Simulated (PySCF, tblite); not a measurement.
# C₄H₇Cl₃Ge: geometry, infrared bands and NMR shifts

What infrared bands and NMR shifts should C₄H₇Cl₃Ge (`ClC(Cl)[C@@H]1C[C@@H](Cl)[GeH2]1`) show?

The runs use tblite 0.8.0 and PySCF 2.14.0, with density-fitted response routines of our own; the level of theory stands in each step. All values are computed, except where a source is named. Atoms are numbered from 0 throughout.

**1. Starting geometry**

15 atoms, charge 0, multiplicity 1; geometry from: force field or distance geometry start.

Bonds of the start (Å): Cl0–C1 1.77, C1–Cl2 1.80, C1–C3 1.49, C3–C4 1.49, C4–C5 1.48, C5–Cl6 1.82, C5–Ge7 1.90, Ge7–C3 1.91, C1–H8 1.12, C3–H9 1.14, C4–H10 1.12, C4–H11 1.12, C5–H12 1.12, Ge7–H13 1.53, Ge7–H14 1.55.

**2. Relaxing the molecule with GFN2-xTB**

The job: settings as JSON, then the geometry in Å.

```
{"job": {"kind": "relax", "xc": "GFN2-xTB", "basis": "xTB"}, "charge": 0, "multiplicity": 1}
Cl    -0.727300    -2.180700     1.103000
C     -1.460900    -0.984600     0.031100
Cl    -2.957100    -0.416700     0.844500
C     -0.631300     0.185400    -0.368400
C      0.646200    -0.020500    -1.098000
C      1.395800    -0.131700     0.178900
Cl     3.120900     0.425300     0.044600
Ge     0.295200     1.216400     0.946600
H     -1.818500    -1.492300    -0.904700
H     -1.333400     0.869100    -0.959300
H      0.652300    -0.937900    -1.734400
H      0.880400     0.912300    -1.671700
H      1.420900    -1.141900     0.664100
H     -0.117900     1.050300     2.410800
H      0.630200     2.655400     0.491100
```

The run is started by

```console
> OMP_NUM_THREADS=1 python probes_run.py task.json out
```

This one command runs all jobs of the session in turn.

Standard output:

```text
step      E/eV     max force
  0    -752.25658    4.570
  1    -752.70935    1.353
  2    -752.82308    1.110
  3    -752.94552    0.820
  4    -753.00787    0.742
  5    -753.05190    0.395
  6    -753.07844    0.360
  7    -753.10873    0.509
  8    -753.13358    0.519
  9    -753.15003    0.322
 10    -753.15956    0.248
 11    -753.16762    0.292
 12    -753.17799    0.356
 13    -753.18919    0.293
 14    -753.19743    0.242
 15    -753.20371    0.225
 16    -753.21090    0.301
 17    -753.22002    0.330
 18    -753.23002    0.227
 19    -753.23879    0.237
 20    -753.24577    0.192
 21    -753.25336    0.272
 22    -753.26498    0.382
 23    -753.27868    0.407
 24    -753.28909    0.274
 25    -753.29487    0.179
 26    -753.29762    0.141
 27    -753.29991    0.157
 28    -753.30272    0.179
 29    -753.30504    0.146
 30    -753.30655    0.133
 31    -753.30753    0.078
 32    -753.30832    0.074
 33    -753.30908    0.077
 34    -753.30983    0.083
 35    -753.31043    0.054
 36    -753.31083    0.043
 37    -753.31114    0.046
 38    -753.31147    0.056
 39    -753.31186    0.054
 40    -753.31229    0.055
 41    -753.31269    0.053
 42    -753.31302    0.054
 43    -753.31328    0.049
 44    -753.31348    0.031
 45    -753.31366    0.040
 46    -753.31386    0.042
 47    -753.31413    0.067
 48    -753.31450    0.070
 49    -753.31487    0.049
 50    -753.31511    0.035
 51    -753.31525    0.024
 52    -753.31536    0.030
 53    -753.31549    0.028
 54    -753.31562    0.031
 55    -753.31573    0.020
 56    -753.31580    0.016
 57    -753.31584    0.013
 58    -753.31587    0.012
 59    -753.31590    0.017
 60    -753.31595    0.016
 61    -753.31599    0.018
 62    -753.31602    0.016
 63    -753.31605    0.013
 64    -753.31610    0.019
 65    -753.31616    0.023
 66    -753.31622    0.020
 67    -753.31625    0.014
 68    -753.31627    0.012
 69    -753.31630    0.013
 70    -753.31634    0.017
 71    -753.31638    0.016
 72    -753.31641    0.012
 73    -753.31643    0.011
 74    -753.31644    0.009
```

The steps of the relaxation: (not every step is listed)

| step | energy from step 0 (eV) | largest force (eV/Å) |
| --- | --- | --- |
| 0 | 0.0000 | 4.5704 |
| 1 | -0.4528 | 1.3529 |
| 2 | -0.5665 | 1.1098 |
| 3 | -0.6889 | 0.8202 |
| 4 | -0.7513 | 0.7424 |
| 5 | -0.7953 | 0.3949 |
| 6 | -0.8219 | 0.3603 |
| 7 | -0.8522 | 0.5086 |
| 8 | -0.8770 | 0.5190 |
| 14 | -0.9409 | 0.2423 |
| 20 | -0.9892 | 0.1915 |
| 26 | -1.0410 | 0.1405 |
| 32 | -1.0517 | 0.0745 |
| 38 | -1.0549 | 0.0562 |
| 44 | -1.0569 | 0.0309 |
| 50 | -1.0585 | 0.0353 |
| 56 | -1.0592 | 0.0155 |
| 62 | -1.0594 | 0.0156 |
| 68 | -1.0597 | 0.0122 |
| 69 | -1.0597 | 0.0127 |
| 70 | -1.0598 | 0.0168 |
| 71 | -1.0598 | 0.0163 |
| 72 | -1.0598 | 0.0119 |
| 73 | -1.0598 | 0.0108 |
| 74 | -1.0599 | 0.0091 |

Distances of close pairs at the start and the end, largest changes first:

```csv
bond,before (Å),after (Å),change (Å)
C5–Ge7,1.902,2.010,+0.108
C3–Ge7,1.911,2.009,+0.099
C3–C4,1.486,1.544,+0.058
C4–C5,1.485,1.539,+0.054
C3–H9,1.144,1.091,-0.054
C5–Cl6,1.818,1.775,-0.043
Ge7–H14,1.546,1.506,-0.040
C5–H12,1.121,1.087,-0.033
```

The final coordinates are the input of the step that follows.

**3. Harmonic vibrations with GFN2-xTB**

The job: settings as JSON, then the geometry in Å.

```
{"job": {"kind": "ir", "xc": "GFN2-xTB", "basis": "xTB"}, "charge": 0, "multiplicity": 1}
Cl    -0.788369    -1.882814     1.103136
C     -1.617738    -0.843225    -0.061297
Cl    -3.036978    -0.136074     0.737572
C     -0.697466     0.270049    -0.474061
C      0.649858    -0.219109    -1.047851
C      1.609711    -0.023516     0.139287
Cl     3.094119     0.836453    -0.316772
Ge     0.233880     1.067137     1.118178
H     -1.972031    -1.473023    -0.881101
H     -1.237096     0.919178    -1.164857
H      0.619745    -1.248725    -1.406009
H      0.948944     0.420090    -1.877398
H      1.926478    -0.960810     0.590673
H     -0.220060     0.734500     2.514029
H      0.482589     2.547878     1.004560
```

Standard output:

```text
mode    cm-1     km/mol
  1      51.4      1.78
  2      55.2      0.59
  3     115.3      4.14
  4     151.1      3.37
  5     161.9      0.79
  6     218.2      1.97
  7     267.6      1.14
  8     359.9      1.50
  9     396.7      4.36
 10     430.1     10.17
 11     444.0     14.26
 12     520.7     57.37
 13     545.9    126.02
 14     570.4     29.54
 15     627.7     47.46
 16     698.3     21.57
 17     717.5      7.61
 18     769.6     52.83
 19     813.4     91.21
 20     893.0      3.47
 21     966.9      3.20
 22    1031.8      7.09
 23    1064.9      0.27
 24    1082.2     17.42
 25    1113.5      0.89
 26    1147.0     30.99
 27    1166.1     21.65
 28    1194.8     10.29
 29    1219.5      6.38
 30    1268.8      7.23
 31    1282.8      1.13
 32    1465.1     11.04
 33    1920.9    138.77
 34    2004.2    487.61
 35    2921.5      3.66
 36    2958.3     19.09
 37    2966.8      2.65
 38    2983.4     30.96
 39    3005.0     15.56
```

The strongest bands and the atoms that carry them (share of the mass-weighted mode):

| cm⁻¹ | km/mol | atoms |
| --- | --- | --- |
| 521 | 57.4 | H13 34 %, H14 14 %, C1 13 %, C3 11 % |
| 546 | 126.0 | H14 44 %, H13 34 % |
| 628 | 47.5 | C1 26 %, C3 20 %, H14 16 %, C5 13 % |
| 770 | 52.8 | C5 31 %, H13 19 %, H14 19 % |
| 813 | 91.2 | H13 31 %, H14 29 %, C5 12 % |
| 1147 | 31.0 | H8 58 %, H12 12 % |
| 1921 | 138.8 | H13 61 %, H14 38 % |
| 2004 | 487.6 | H14 60 %, H13 38 % |

**4. Shielding tensors: PBE0/pcSseg-1**

Same as in step 3 but for these lines:

```diff
@@ -1,2 +1,2 @@
-{"job": {"kind": "ir", "xc": "GFN2-xTB", "basis": "xTB"}, "charge": 0, "multiplicity": 1}
+{"job": {"kind": "nmr", "xc": "PBE0", "basis": "pcSseg-1"}, "charge": 0, "multiplicity": 1}
 Cl    -0.788369    -1.882814     1.103136
```

Level: GIAO PBE0/pcSseg-1 NMR shielding, non-relativistic, gas phase.

Standard output:

```text
coarse grid: 64392 points
cycle   1  E = -3612.9242363317  dE =  3.492e-01  |g| = 9.273e-01  |ddm| = 3.829e+00
cycle   2  E = -3612.8808740654  dE =  4.336e-02  |g| = 1.002e+00  |ddm| = 1.222e+00
cycle   3  E = -3613.0046161625  dE = -1.237e-01  |g| = 1.266e-01  |ddm| = 7.809e-01
cycle   4  E = -3613.0074546010  dE = -2.838e-03  |g| = 6.588e-02  |ddm| = 1.623e-01
cycle   5  E = -3613.0083701798  dE = -9.156e-04  |g| = 9.153e-03  |ddm| = 6.539e-02
cycle   6  E = -3613.0083901646  dE = -1.998e-05  |g| = 2.852e-03  |ddm| = 1.403e-02
cycle   7  E = -3613.0083918718  dE = -1.707e-06  |g| = 9.873e-04  |ddm| = 3.618e-03
final grid: 130712 points
cycle   8  E = -3613.0084056142  dE =  1.567e-07  |g| = 1.335e-03  |ddm| = 2.794e-03
cycle   9  E = -3613.0084050452  dE =  5.690e-07  |g| = 2.003e-03  |ddm| = 3.223e-03
cycle  10  E = -3613.0084060432  dE = -9.980e-07  |g| = 1.655e-04  |ddm| = 2.000e-03
cycle  11  E = -3613.0084060489  dE = -5.701e-09  |g| = 2.342e-05  |ddm| = 1.723e-04
cycle  12  E = -3613.0084060490  dE = -1.028e-10  |g| = 4.434e-06  |ddm| = 2.316e-05
converged SCF energy = -3613.0084060490

GIAO shielding tensors (ppm)
atom      isotropic    diamagn.    paramagn.     s11        s22        s33       span
  0 Cl     684.846    1146.679    -461.833    477.382    609.435    967.722    490.340
  1 C       97.041     243.520    -146.479     64.461    107.754    118.909     54.448
  2 Cl     644.040    1145.391    -501.351    375.719    545.122   1011.278    635.559
  3 C      134.573     247.792    -113.219    119.905    132.028    151.785     31.880
  4 C      142.027     245.444    -103.417    113.023    141.640    171.419     58.396
  5 C      131.119     245.625    -114.506     99.026    137.122    157.210     58.184
  6 Cl     781.295    1145.020    -363.725    557.797    750.267   1035.821    478.024
  7 Ge    1413.652    2753.043   -1339.392   1307.968   1382.920   1550.067    242.098
  8 H       25.661      27.713      -2.052     21.712     24.471     30.799      9.087
  9 H       28.753      30.582      -1.829     23.414     29.416     33.429     10.015
 10 H       28.915      29.213      -0.298     24.693     28.015     34.039      9.347
 11 H       28.996      29.608      -0.612     24.334     29.184     33.468      9.134
 12 H       27.153      28.326      -1.173     20.709     28.962     31.790     11.081
 13 H       26.003      27.397      -1.395     19.385     22.930     35.693     16.308
 14 H       26.889      27.983      -1.094     20.667     22.414     37.586     16.919
```

It took 81 s on 1 thread of Arm Neoverse N1, shared host; peak memory 0.91 GiB.

The references, computed at this level on geometries of the same kind, shield at (ppm): ¹H TMS 31.72, ¹³C TMS 186.9, ⁷³Ge GeMe4 1331, ³⁵Cl HCl 950. Their shielding less the atom's gives the shift. The references are single molecules in the gas phase.

| atoms | environment | σ (ppm) | δ (ppm) |
| --- | --- | --- | --- |
| C1 | sp3 CH bonded to 2 Cl | 97.0 | 89.9 |
| C5 | sp3 CH bonded to Cl and Ge | 131.1 | 55.8 |
| C3 | sp3 CH bonded to Ge | 134.6 | 52.4 |
| C4 | sp3 CH2 in a ring | 142.0 | 44.9 |
| H8 | hydrogen on an sp3 CH bonded to 2 Cl | 25.66 | 6.06 |
| H13 | hydrogen on a germanium bonded to 2 C, in a 4-membered ring | 26.00 | 5.71 |
| H14 | hydrogen on a germanium bonded to 2 C, in a 4-membered ring | 26.89 | 4.83 |
| H12 | hydrogen on an sp3 CH bonded to Cl and Ge | 27.15 | 4.56 |
| H9 | hydrogen on an sp3 CH bonded to Ge | 28.75 | 2.96 |
| H10 | hydrogen on an sp3 CH2 in a ring | 28.92 | 2.80 |
| H11 | hydrogen on an sp3 CH2 in a ring | 29.00 | 2.72 |
| Cl2 | chlorine bonded to C | 644 | 306 |
| Cl0 | chlorine bonded to C | 685 | 265 |
| Cl6 | chlorine bonded to C | 781 | 168 |
| Ge7 | germanium bonded to 2 C, 2 H, in a 4-membered ring | 1414 | -83 |

Charges from the same density, by scheme (e):

```
atoms  Mulliken    IAO  Hirshfeld  ESP fit
  Cl0     -0.06  -0.06       0.00     0.01
   C1     -0.14  -0.09       0.03    -0.57
  Cl2     -0.05  -0.07      -0.05    -0.01
   C3     -0.50  -0.35      -0.12    -0.02
   C4     -0.04  -0.27      -0.09    -0.16
   C5     -0.45  -0.33      -0.08    -0.26
  Cl6     -0.12  -0.11      -0.09    -0.14
  Ge7      0.50   0.60       0.32     0.33
```

Mayer bond orders: Cl0–C1 0.98, C1–Cl2 1.02, C1–C3 0.95, C3–C4 0.95, C4–C5 0.91, C5–Cl6 0.97, C5–Ge7 0.83, Ge7–C3 0.86.

Ring of atoms C3, C4, C5, Ge7: NICS(0) -0.8, NICS(1) -1.1, NICS(1)zz 0.2 ppm (means of both faces).

The two faces differ (NICS(1)zz 5.2 and -4.9 ppm).

**5. Results**

| quantity | value |
| --- | --- |
| strongest single infrared mode (GFN2-xTB) | 2004 cm⁻¹, 488 km/mol |
| zero-point energy (GFN2-xTB) | 59.4 kcal/mol |
| ¹³C shifts against TMS (PBE0/pcSseg-1) | 89.9, 55.8, 52.4, 44.9 ppm |
| ¹H shifts against TMS (PBE0/pcSseg-1) | 6.06, 5.71, 4.83, 4.56, 2.96, 2.80, 2.72 ppm |
| ³⁵Cl shifts against HCl (PBE0/pcSseg-1) | 306, 265, 168 ppm |
| ⁷³Ge shifts against GeMe4 (PBE0/pcSseg-1) | -83 ppm |

**Reading.** Relaxing lowered the energy by 1.060 eV in 74 steps; the close pair that moved most is C5–Ge7, from 1.902 to 2.010 Å. No mode is imaginary among the 39: a minimum at this level. The strongest single mode, at 2004 cm⁻¹, moves mainly H14 and H13. Unscaled tight-binding wavenumbers are off by several per cent, some by more. Its intensities can rank the bands wrongly. C1 stands next to heavy halogen, whose spin-orbit shielding this run leaves out, so the computed shift lies too far downfield, most of all for carbon beside Br or I. The most deshielded hydrogen is H8 (hydrogen on an sp3 CH bonded to 2 Cl), at 6.06 ppm: its carbon carries Cl, an electronegative neighbour. At PBE0/pcSseg-1: Shielding is most anisotropic at Cl2 (span 636 ppm, paramagnetic term -501 ppm). Spin-orbit coupling is left out, which matters for shieldings and couplings at and beside the heavy atoms.
